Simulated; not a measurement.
# Sr2B: a trial structure relaxed

Aim: relax Sr2B from this start, random cell with space group Pmc2_1 (No. 26), and see where it ends.

Computed with an electronic-structure code (DFT PBE, scalar-relativistic, plane waves, PAW, unless a step's input says otherwise).

## 1. The system as given

The structure is orthorhombic, space group Pmc2_1 (No. 26). The conventional cell has a = 4.792 Å, b = 6.131 Å, c = 6.286 Å, α = 90.00°, β = 90.00°, γ = 90.00°. Sr (site symmetry m) has 4 B at 3.11 to 3.35 Å and 2 Sr at 3.43 Å as nearest neighbours. Around Sr (site symmetry m) lie 1 B at 1.81 Å. B (site symmetry m) is surrounded by 1 Sr at 1.81 Å.

As a file:

```cif
data_structure
_symmetry_space_group_name_H-M 'P 1'
_symmetry_Int_Tables_number 1
_cell_length_a 4.7915
_cell_length_b 6.1305
_cell_length_c 6.2859
_cell_angle_alpha 90.000
_cell_angle_beta 90.000
_cell_angle_gamma 90.000
_cell_volume 184.64
loop_
_atom_site_label
_atom_site_type_symbol
_atom_site_fract_x
_atom_site_fract_y
_atom_site_fract_z
_atom_site_occupancy
Sr1 Sr 0.50000 0.70487 0.14757 1
Sr2 Sr 0.50000 0.29513 0.64757 1
Sr3 Sr 0.00000 0.12500 0.00000 1
Sr4 Sr 0.00000 0.87500 0.50000 1
B1 B 0.00000 0.41962 0.00000 1
B2 B 0.00000 0.58038 0.50000 1
```

## 2. Rough relaxation on the coarse mesh

Input file input.yaml:

```yaml
crystal:
  lattice:
    - [4.7915245102, 0.0, 0.0]
    - [0.0, 6.1305229856, 0.0]
    - [0.0, 0.0, 6.2858816226]
  atoms:
    - { symbol: Sr, position: [0.5, 0.7048679598, 0.1475660201] }
    - { symbol: Sr, position: [0.5, 0.2951320402, 0.6475660201] }
    - { symbol: Sr, position: [0.0, 0.125, 0.0] }
    - { symbol: Sr, position: [0.0, 0.875, 0.5] }
    - { symbol: B, position: [0.0, 0.4196181583, 0.0] }
    - { symbol: B, position: [0.0, 0.5803818417, 0.5] }
basis:
  ecutwfc: 420
kpoints:
  mp_grid: { grid: [4, 4, 4] }
hamiltonian:
  xc: pbe
scf:
  occupations: { method: gaussian, width: 0.1 }
  lower_state_search: "off"
output:
  forces: true
  stress: true
  eigenvalues: true
relax:
  adjacent_minimum: "off"
  f_tol: 0.04
  max_steps: 70
  cell: { stress_tol: 0.4 }
```

Command:

```bash
$ dft run input.yaml --threads 1 --pin off --max-ram 2560MiB --backend cpu --events-out ev --progress --plain --runs-dir out
```

Output:

```text
Warning: RAYON_NUM_THREADS=1 ignored (pool sized by the plan → 1); use --threads N
Engine: dft, aarch64-unknown-linux-gnu
Pseudopotentials: kind: paw
Pseudopotential: Sr, paw, valence charge 10, recommended cutoff 420 eV (normal), Sr.paw
Pseudopotential: B, paw, valence charge 3, recommended cutoff 420 eV (normal), B.paw
Functional definition: PBE
  parameter kappa = 0.804
  parameter beta = 0.06672455060314922
  exchange = pbe_x(kappa = kappa, mu = beta*pi^2/3)
  correlation = pbe_c(beta = beta)
Crystal: 6 atoms, lattice volume = 184.645 Å³
Basis set: ecut = 420 eV, 3597 PW (Γ), exchange–correlation on 72×90×90 points (8 copies of the dense FFT grid, shifted against one another)
Bands: 29, of which v1, the nominal top of the filled ones, is band 23 counted from 1 (22 counted from 0)
Symmetry: 4 space group operations
Space group: Pmc21 (ITA 26), of the structure as read, at distance tolerance 5.7e-5 Å
k-points: 27 of 64 (time reversal used)
Non-local potential: Sr, projectors of the file, l = 0: 3, l = 1: 2, l = 2: 2
Non-local potential: B, projectors of the file, l = 0: 2, l = 1: 2, l = 2: 1
PAW form: soft (Blöchl's): semilocal exchange-correlation on the pseudo side does not see the compensation charge
PAW one-centre angular grid: Sr, 110 points (default); XC on 64 Gauss nodes
PAW one-centre angular grid: B, 110 points (default); XC on 64 Gauss nodes
Initial density: superposition of atomic densities (neutral atoms: chi_scale 0, normalization atom), corrected by the library's trained network
Initial wavefunctions: pseudopotential atomic-orbital guess
Functional: x = pbe(κ = 0.804, μ = 0.2195149727645171), c = pbe(β = 0.06672455060314922)
SCF iter   1: F=—  HF=-14475.614220 eV  |F-HF|=—  |Δ(HF+E_count)|=         —  Δρ=9.59e-3  dr2=2.84e-1  ethr=1.77e-3  ⟨swp⟩=10.8  Hψ=5045  notcnv=0
preconditioner: auto → Kerker (q_TF=auto, 2.164 Å⁻¹)  [metal: Δε(μ)=0.018 eV  Ē_g=2.953 eV  σ=0.100 eV  W_gap=0.10  n_scr=30 (ndim 8)  ℏωp=10.2 eV  f_vac=0.000  D(μ)=5.09/eV (n_scr^D=30)]
SCF iter   2: F=—  HF=-14475.578656 eV  |F-HF|=—  |Δ(HF+E_count)|=   3.56e-2  Δρ=5.48e-3  dr2=7.97e-2  ethr=6.17e-4  ⟨swp⟩=1.3  Hψ=1013  notcnv=0  defer=1
SCF iter   3: F=—  HF=-14475.570089 eV  |F-HF|=—  |Δ(HF+E_count)|=   8.57e-3  Δρ=1.51e-3  dr2=1.14e-2  ethr=1.73e-4  ⟨swp⟩=2.3  Hψ=1325  notcnv=0  defer=1
SCF iter   4: F=—  HF=-14475.569618 eV  |F-HF|=—  |Δ(HF+E_count)|=   4.71e-4  Δρ=5.36e-4  dr2=1.01e-3  ethr=2.47e-5  ⟨swp⟩=2.0  Hψ=941  notcnv=0  defer=1
SCF iter   5: F=—  HF=-14475.569737 eV  |F-HF|=—  |Δ(HF+E_count)|=   1.19e-4  Δρ=1.61e-4  dr2=8.95e-5  ethr=2.19e-6  ⟨swp⟩=2.0  Hψ=907  notcnv=0  defer=1
SCF iter   6: F=—  HF=-14475.569737 eV  |F-HF|=—  |Δ(HF+E_count)|=   4.09e-7  Δρ=4.54e-5  dr2=7.14e-6  ethr=1.95e-7  ⟨swp⟩=2.2  Hψ=1063  notcnv=0  defer=14
SCF iter   7: F=—  HF=-14475.569738 eV  |F-HF|=—  |Δ(HF+E_count)|=   1.11e-6  Δρ=1.60e-5  dr2=7.55e-7  ethr=1.55e-8  ⟨swp⟩=2.3  Hψ=1256  notcnv=0  defer=15
SCF iter   8: F=-14475.569739 eV  HF=-14475.569739 eV  |F-HF|=1.33e-8  |Δ(HF+E_count)|=   1.79e-7  Δρ=3.74e-6  dr2=3.84e-8  ethr=2.17e-10  ⟨swp⟩=11.8  Hψ=4370  notcnv=0
SCF 1 converged in 8 iterations: F = -14475.569739 eV  dr2 = 3.84e-8
relax step   1: F+E_penalty+E_count = -14475.56973863 eV  Δ(F+E_penalty+E_count) = +0.000e0 eV  max|allowed force component| = 1.001e1 eV/Å  Δτ_max = 0.0000 Å  P = +10.036 GPa  Ω = 184.645 Å³  (8 SCF iters, dr2 threshold 1.00e-7 eV, accepted)
Crystal: 6 atoms, lattice volume = 186.313 Å³
Basis set: ecut = 420 eV, 3639 PW (Γ), exchange–correlation on 72×90×90 points (8 copies of the dense FFT grid, shifted against one another)
Initial density: handed on by an earlier stage of this run
Initial wavefunctions: those handed on with the density
iter 1 solved again at ethr=1.28e-3 eV; its pass at ethr=3.10e-3 eV (dr2=5.89e-1 eV) is discarded
SCF iter   1: F=—  HF=-14479.861213 eV  |F-HF|=—  |Δ(HF+E_count)|=         —  Δρ=1.28e-2  dr2=5.81e-1  ethr=1.28e-3  ⟨swp⟩=1.0  Hψ=5084  notcnv=0
preconditioner: auto → Kerker (q_TF=auto, 2.161 Å⁻¹)  [metal: Δε(μ)=0.019 eV  Ē_g=3.126 eV  σ=0.100 eV  W_gap=0.11  n_scr=30 (ndim 8)  ℏωp=10.2 eV  f_vac=0.000  D(μ)=6.67/eV (n_scr^D=46)]
SCF iter   2: F=—  HF=-14479.755532 eV  |F-HF|=—  |Δ(HF+E_count)|=   1.06e-1  Δρ=6.36e-3  dr2=1.83e-1  ethr=1.26e-3  ⟨swp⟩=2.4  Hψ=963  notcnv=0
SCF iter   3: F=—  HF=-14479.715841 eV  |F-HF|=—  |Δ(HF+E_count)|=   3.97e-2  Δρ=1.80e-3  dr2=1.74e-2  ethr=3.97e-4  ⟨swp⟩=3.0  Hψ=1181  notcnv=0
SCF iter   4: F=—  HF=-14479.712025 eV  |F-HF|=—  |Δ(HF+E_count)|=   3.82e-3  Δρ=6.61e-4  dr2=3.08e-3  ethr=3.78e-5  ⟨swp⟩=2.0  Hψ=982  notcnv=0
SCF iter   5: F=—  HF=-14479.711560 eV  |F-HF|=—  |Δ(HF+E_count)|=   4.65e-4  Δρ=1.76e-4  dr2=7.69e-5  ethr=6.69e-6  ⟨swp⟩=2.0  Hψ=924  notcnv=0
SCF iter   6: F=—  HF=-14479.711573 eV  |F-HF|=—  |Δ(HF+E_count)|=   1.24e-5  Δρ=4.60e-5  dr2=9.06e-6  ethr=1.67e-7  ⟨swp⟩=3.1  Hψ=1520  notcnv=0
SCF iter   7: F=—  HF=-14479.711575 eV  |F-HF|=—  |Δ(HF+E_count)|=   1.95e-6  Δρ=1.49e-5  dr2=6.06e-7  ethr=1.97e-8  ⟨swp⟩=3.0  Hψ=1345  notcnv=0
SCF iter   8: F=-14479.711575 eV  HF=-14479.711575 eV  |F-HF|=1.34e-8  |Δ(HF+E_count)|=   2.61e-7  Δρ=4.62e-6  dr2=6.23e-8  ethr=1.30e-9  ⟨swp⟩=8.9  Hψ=4039  notcnv=0
SCF 2 converged in 8 iterations: F = -14479.711575 eV  dr2 = 6.23e-8
relax step   2: F+E_penalty+E_count = -14479.71157506 eV  Δ(F+E_penalty+E_count) = -4.142e0 eV  max|allowed force component| = 5.784e0 eV/Å  Δτ_max = 0.1938 Å  P = +6.762 GPa  Ω = 186.313 Å³  energy of the carried Pulay correction = -2.559e-4 eV  (8 SCF iters, dr2 threshold 6.00e-7 eV, accepted)
Crystal: 6 atoms, lattice volume = 190.432 Å³
Basis set: ecut = 420 eV, 3699 PW (Γ), exchange–correlation on 72×90×90 points (8 copies of the dense FFT grid, shifted against one another)
iter 1 solved again at ethr=1.01e-3 eV; its pass at ethr=3.10e-3 eV (dr2=4.66e-1 eV) is discarded
SCF iter   1: F=—  HF=-14482.401554 eV  |F-HF|=—  |Δ(HF+E_count)|=         —  Δρ=1.16e-2  dr2=4.49e-1  ethr=1.01e-3  ⟨swp⟩=1.0  Hψ=4989  notcnv=0
preconditioner: auto → Kerker (q_TF=auto, 2.153 Å⁻¹)  [metal: Δε(μ)=0.021 eV  Ē_g=3.183 eV  σ=0.100 eV  W_gap=0.12  n_scr=30 (ndim 8)  ℏωp=10.1 eV  f_vac=0.000  D(μ)=8.80/eV (n_scr^D=76)]
SCF iter   2: F=—  HF=-14482.319847 eV  |F-HF|=—  |Δ(HF+E_count)|=   8.17e-2  Δρ=6.05e-3  dr2=1.38e-1  ethr=9.77e-4  ⟨swp⟩=1.4  Hψ=818  notcnv=0
SCF iter   3: F=—  HF=-14482.287491 eV  |F-HF|=—  |Δ(HF+E_count)|=   3.24e-2  Δρ=1.29e-3  dr2=6.25e-3  ethr=3.00e-4  ⟨swp⟩=2.9  Hψ=1164  notcnv=0
SCF iter   4: F=—  HF=-14482.287045 eV  |F-HF|=—  |Δ(HF+E_count)|=   4.46e-4  Δρ=3.33e-4  dr2=4.43e-4  ethr=1.36e-5  ⟨swp⟩=2.0  Hψ=978  notcnv=0
SCF iter   5: F=—  HF=-14482.287073 eV  |F-HF|=—  |Δ(HF+E_count)|=   2.79e-5  Δρ=1.07e-4  dr2=2.93e-5  ethr=9.63e-7  ⟨swp⟩=2.0  Hψ=936  notcnv=0
SCF iter   6: F=—  HF=-14482.287084 eV  |F-HF|=—  |Δ(HF+E_count)|=   1.07e-5  Δρ=2.98e-5  dr2=2.93e-6  ethr=6.36e-8  ⟨swp⟩=2.1  Hψ=1048  notcnv=0
SCF iter   7: F=-14482.287085 eV  HF=-14482.287085 eV  |F-HF|=4.88e-8  |Δ(HF+E_count)|=   1.05e-6  Δρ=7.66e-6  dr2=1.84e-7  ethr=1.30e-9  ⟨swp⟩=9.0  Hψ=4293  notcnv=0
SCF 3 converged in 7 iterations: F = -14482.287085 eV  dr2 = 1.84e-7
relax step   3: F+E_penalty+E_count = -14482.28708472 eV  Δ(F+E_penalty+E_count) = -2.576e0 eV  max|allowed force component| = 2.584e0 eV/Å  Δτ_max = 0.1941 Å  P = +3.629 GPa  Ω = 190.432 Å³  energy of the carried Pulay correction = -8.781e-4 eV  (7 SCF iters, dr2 threshold 6.00e-7 eV, accepted)
[... from here on, the SCF cycles and remarks between the steps are left out ...]
relax step   4: F+E_penalty+E_count = -14483.56882300 eV  Δ(F+E_penalty+E_count) = -1.282e0 eV  max|allowed force component| = 1.216e0 eV/Å  Δτ_max = 0.1946 Å  P = +1.764 GPa  Ω = 194.625 Å³  energy of the carried Pulay correction = -1.498e-3 eV  (7 SCF iters, dr2 threshold 6.00e-7 eV, accepted)
relax step   5: F+E_penalty+E_count = -14484.39949724 eV  Δ(F+E_penalty+E_count) = -8.307e-1 eV  max|allowed force component| = 6.878e-1 eV/Å  Δτ_max = 0.1946 Å  P = +0.661 GPa  Ω = 197.882 Å³  energy of the carried Pulay correction = -1.969e-3 eV  (7 SCF iters, dr2 threshold 6.00e-7 eV, accepted)
relax step   6: F+E_penalty+E_count = -14484.90091972 eV  Δ(F+E_penalty+E_count) = -5.014e-1 eV  max|allowed force component| = 1.619e-1 eV/Å  Δτ_max = 0.2000 Å  P = +0.487 GPa  Ω = 200.774 Å³  energy of the carried Pulay correction = -2.382e-3 eV  (7 SCF iters, dr2 threshold 6.00e-7 eV, accepted)
relax step   7: F+E_penalty+E_count = -14485.02013332 eV  Δ(F+E_penalty+E_count) = -1.192e-1 eV  max|allowed force component| = 1.212e-1 eV/Å  Δτ_max = 0.0987 Å  P = +0.692 GPa  Ω = 203.653 Å³  energy of the carried Pulay correction = -2.786e-3 eV  (7 SCF iters, dr2 threshold 6.00e-7 eV, accepted)
relax step   8: F+E_penalty+E_count = -14485.08289489 eV  Δ(F+E_penalty+E_count) = -6.276e-2 eV  max|allowed force component| = 3.173e-1 eV/Å  Δτ_max = 0.0995 Å  P = +0.591 GPa  Ω = 209.138 Å³  energy of the carried Pulay correction = -3.540e-3 eV  (7 SCF iters, dr2 threshold 6.00e-7 eV, accepted)
relax step   9: F+E_penalty+E_count = -14485.05217415 eV  Δ(F+E_penalty+E_count) = +3.072e-2 eV  max|allowed force component| = 4.125e-1 eV/Å  Δτ_max = 0.1560 Å  P = -0.400 GPa  Ω = 214.049 Å³  energy of the carried Pulay correction = -4.198e-3 eV  (7 SCF iters, dr2 threshold 6.00e-7 eV, rejected (line search))
relax step  10: F+E_penalty+E_count = -14485.16073491 eV  Δ(F+E_penalty+E_count) = -7.784e-2 eV  max|allowed force component| = 1.064e-1 eV/Å  Δτ_max = 0.0902 Å  P = -0.114 GPa  Ω = 215.652 Å³  energy of the carried Pulay correction = -4.409e-3 eV  (9 SCF iters, accepted)
relax step  11: F+E_penalty+E_count = -14485.17890103 eV  Δ(F+E_penalty+E_count) = -1.817e-2 eV  max|allowed force component| = 2.190e-2 eV/Å  Δτ_max = 0.0604 Å  P = +0.009 GPa  Ω = 216.031 Å³  energy of the carried Pulay correction = -4.459e-3 eV  (6 SCF iters, dr2 threshold 6.00e-7 eV, accepted)
Basis set: ecut = 420 eV, 4169 PW (Γ), exchange–correlation on 60×100×96 points (8 copies of the dense FFT grid, shifted against one another)
Initial wavefunctions: pseudopotential atomic-orbital guess (no wavefunctions were taken with the density)
iter 1 solved again at ethr=1.51e-6 eV; its pass at ethr=3.10e-3 eV (dr2=6.94e-4 eV) is discarded
SCF iter   1: F=—  HF=-14485.201884 eV  |F-HF|=—  |Δ(HF+E_count)|=         —  Δρ=3.08e-4  dr2=1.42e-4  ethr=1.51e-6  ⟨swp⟩=3.2  Hψ=6773  notcnv=0
preconditioner: auto → Kerker (q_TF=auto, 2.108 Å⁻¹)  [metal: Δε(μ)=0.011 eV  Ē_g=3.053 eV  σ=0.100 eV  W_gap=0.06  n_scr=38 (ndim 8)  ℏωp=9.5 eV  f_vac=0.000  D(μ)=7.24/eV (n_scr^D=54)]
SCF iter   2: F=—  HF=-14485.202091 eV  |F-HF|=—  |Δ(HF+E_count)|=   2.07e-4  Δρ=1.60e-4  dr2=1.25e-5  ethr=3.08e-7  ⟨swp⟩=2.0  Hψ=971  notcnv=0
SCF iter   3: F=—  HF=-14485.202181 eV  |F-HF|=—  |Δ(HF+E_count)|=   9.05e-5  Δρ=3.99e-5  dr2=1.06e-6  ethr=2.71e-8  ⟨swp⟩=2.0  Hψ=975  notcnv=0
SCF iter   4: F=—  HF=-14485.202074 eV  |F-HF|=—  |Δ(HF+E_count)|=   1.07e-4  Δρ=3.35e-6  dr2=2.58e-8  ethr=2.30e-9  ⟨swp⟩=2.0  Hψ=976  notcnv=0
iter 5 did not close the SCF: its close was put off for the readings that it lacked (scf_convergence_deferred on its scf_iter line)
SCF iter   5: F=-14485.202075 eV  HF=-14485.202075 eV  |F-HF|=2.29e-10  |Δ(HF+E_count)|=   1.80e-8  Δρ=7.38e-7  dr2=3.06e-9  ethr=5.62e-11  ⟨swp⟩=2.0  Hψ=1040  notcnv=0
SCF iter   6: F=-14485.202075 eV  HF=-14485.202075 eV  |F-HF|=1.82e-11  |Δ(HF+E_count)|=  3.51e-10  Δρ=2.15e-7  dr2=1.93e-10  ethr=6.65e-12  ⟨swp⟩=4.4  Hψ=3928  notcnv=0
SCF 12 converged in 6 iterations: F = -14485.202075 eV  dr2 = 1.93e-10
relax step  12: F+E_penalty+E_count = -14485.20207451 eV  Δ(F+E_penalty+E_count) = -2.317e-2 eV  max|allowed force component| = 2.189e-2 eV/Å  Δτ_max = 0.0000 Å  P = +0.099 GPa  Ω = 216.031 Å³  stress off target by 1.15e-1 GPa  SCF on the basis re-selected at this cell (its energy is not comparable with the rows above)  (6 SCF iters)
basis re-selected at this cell: Δ(F+E_penalty+E_count) = -2.317e-2 eV, ΔP = +0.090 GPa vs the last step (what re-selecting the basis moved, of the pressure what is left beyond the Pulay correction that the steps carried, after the strain that the cell walked since its last selection, with what the two solves' SCF thresholds leave and, on support functions, any second-order correction that the steps lacked; it is no measure of the basis error at this ecutwfc). The dense FFT grid was sized anew with the basis: this SCF ran on 30×50×48 points, the steps before it on 36×45×45, so part of this shift can come from that change (see relax.cell in the input reference). This SCF's stress stands 1.15e-1 GPa from its target on what of the cell is left free (relax.cell.stress_tol is 4.00e-1 GPa) and its largest allowed force component is 2.19e-2 eV/Å (relax.f_tol is 4.00e-2 eV/Å): within both
SCF converged after 6 iterations
Free energy (F): -14485.202075 eV
Harris-Foulkes:  -14485.202075 eV  (|F-HF|=1.82e-11)
Internal energy: -14485.165658 eV  (E = F + TS)
E sigma→0 (E₀):  -14485.183866 eV
Entropy (-TS):   -0.036416 eV (-6.069 meV/atom)
Fermi energy:    5.407769 eV
--- Per-component energies (eV) ---
  E_band       = -484.945251
  E_kinetic    = 1054.895290
  E_local      = -3182.815071  (includes V_loc(G=0)·N_el)
  E_nonlocal   = 837.524138
  E_hartree    = 842.368754
  E_xc         = -747.909075
  E_vxc        = -711.697533  (∫ρ·V_xc dr)
  E_paw        = -10935.516996  (= ΣΔE_a)
  E_vpaw       = -167.589694  (= ΣTr[D̂ρ^β])
  E_aug_tail   = -0.000008  (compensation charges beyond the density's cutoff)
  E_ewald      = -2353.712690
  E_smearing   = -0.036416  (= −TS)
  E_closure    = 0.000000  (closes the sum)
  Σ components = -14485.202075   (vs F -14485.202075, Δ=0.00e0)
--- Forces (eV/Å), atoms counted from 1 ---
  atom   1  Sr     0.00000000     0.00085622     0.02189483
  atom   2  Sr    -0.00000000    -0.00085622     0.02189483
  atom   3  Sr     0.00000000     0.01246278    -0.02048965
  atom   4  Sr    -0.00000000    -0.01246278    -0.02048965
  atom   5  B      0.00000000    -0.01424343    -0.00140466
  atom   6  B     -0.00000000     0.01424343    -0.00140466
  max |Σ_I F_I| component: 1.03e-6 eV/Å
--- Stress (GPa, compression-positive) ---
        0.114873       0.000000       0.000000
        0.000000       0.109730      -0.000000
        0.000000      -0.000000       0.072252
  P = ⅓ Tr σ = 0.0990 GPa (0.990 kbar)
--- Band table (eV; the first three rows and the last of 27) ---
  k-point 0: bands = ["-30.4537", "-30.4516", "-29.6595", "-29.6524", "-12.5162", "-12.5090", "-12.5032", "-12.4742", "-12.4710", "-12.4262", "-11.8223", "-11.7916", "-11.7175", "-11.6093", "-11.5857", "-11.5664", "-0.6607", "0.7002", "3.3697", "3.6397", "3.8812", "5.2494", "5.7688", "5.7824", "6.0148", "6.1206", "6.2359", "7.2861", "7.5349"]
  k-point 1: bands = ["-30.4534", "-30.4519", "-29.6585", "-29.6534", "-12.5150", "-12.5099", "-12.5019", "-12.4824", "-12.4577", "-12.4270", "-11.8202", "-11.8027", "-11.6988", "-11.6265", "-11.5831", "-11.5695", "-0.5038", "0.4265", "3.6744", "3.7122", "3.9458", "5.1540", "5.4944", "5.8191", "5.9888", "6.0873", "6.4611", "6.8311", "7.4155"]
  k-point 2: bands = ["-30.4526", "-30.4526", "-29.6560", "-29.6560", "-12.5122", "-12.5122", "-12.4946", "-12.4946", "-12.4371", "-12.4371", "-11.8147", "-11.8147", "-11.6632", "-11.6632", "-11.5766", "-11.5766", "-0.0871", "-0.0871", "3.7474", "3.7474", "4.7302", "4.7302", "5.4529", "5.4529", "5.9170", "5.9170", "6.6491", "6.6491", "7.7873"]
  k-point 26: bands = ["-30.4461", "-30.4461", "-29.6493", "-29.6493", "-12.6520", "-12.6520", "-12.4765", "-12.4765", "-12.4179", "-12.4179", "-11.8116", "-11.8116", "-11.7177", "-11.7177", "-11.6407", "-11.6407", "0.3714", "0.3714", "4.0329", "4.0329", "4.8781", "4.8781", "5.3496", "5.3496", "5.8077", "5.8077", "6.7860", "6.7860", "6.8449"]
--- Relaxed structure (11 steps of the walk, 10 accepted, 1 SCFs on fresh bases) ---
  F+E_penalty+E_count = -14485.20207451 eV   max|allowed force component| = 2.189e-2 eV/Å   (the final SCF, on the basis selected at the relaxed cell)
  cell:  # Å, volume = 216.0314 Å³
    - [4.18974247736303, 0.0, 0.0]
    - [0.0, 7.28175537285122, 0.0]
    - [0.0, 0.0, 7.080982798475887]
  atoms:
    - { symbol: Sr, position: [0.5, 0.649822369560742, 0.13175723742030396] }
    - { symbol: Sr, position: [0.5, 0.3501776304392581, 0.6317572374203043] }
    - { symbol: Sr, position: [1.8108465513218065e-35, 0.19982625626871905, 0.1332558494895124] }
    - { symbol: Sr, position: [-2.2086047533462495e-35, 0.8001737437312811, 0.6332558494895125] }
    - { symbol: B, position: [1.4811259364857552e-34, 0.5003317937814129, -0.1174470668098163] }
    - { symbol: B, position: [-1.2037419271792354e-35, 0.4996682062185872, 0.3825529331901836] }
```

It took 2.7 min on 1 thread of Arm Neoverse V1, shared host; peak memory 0.44 GiB.

Relaxation path:

```csv
step,energy from step 1 (eV/cell),largest force component (eV/Å),pressure (GPa),volume (Å³)
1,0.0000,10.0092,10.04,184.64
2,-4.1418,5.7842,6.76,186.31
3,-6.7173,2.5841,3.63,190.43
4,-7.9991,1.2156,1.76,194.63
5,-8.8298,0.6878,0.66,197.88
6,-9.3312,0.1619,0.49,200.77
7,-9.4504,0.1212,0.69,203.65
8,-9.5132,0.3173,0.59,209.14
9,-9.4824,0.4125,-0.40,214.05
10,-9.5910,0.1064,-0.11,215.65
11,-9.6092,0.0219,0.01,216.03
12,-9.6323,0.0219,0.10,216.03
```

Step 1 is the start. Step 12 repeats the geometry before it on a plane-wave basis chosen anew for that cell, so its energy need not be comparable with the rows above. Step 9 was tried and not accepted.

|  | before | after | change |
| --- | --- | --- | --- |
| a (Å) | 4.792 | 4.190 | -12.6 % |
| b (Å) | 6.131 | 7.282 | +18.8 % |
| c (Å) | 6.286 | 7.081 | +12.6 % |
| volume (Å³/atom) | 30.77 | 36.01 | +17.0 % |
| shortest distance (Å) | 1.806 | 2.808 | +55.5 % |
| space group (0.01 Å) | Pmc2_1 | Pmc2_1 | same |

The run keeps the 4 symmetry operations of the start, so it could not have lowered the symmetry.

[end of part 1 of 2]
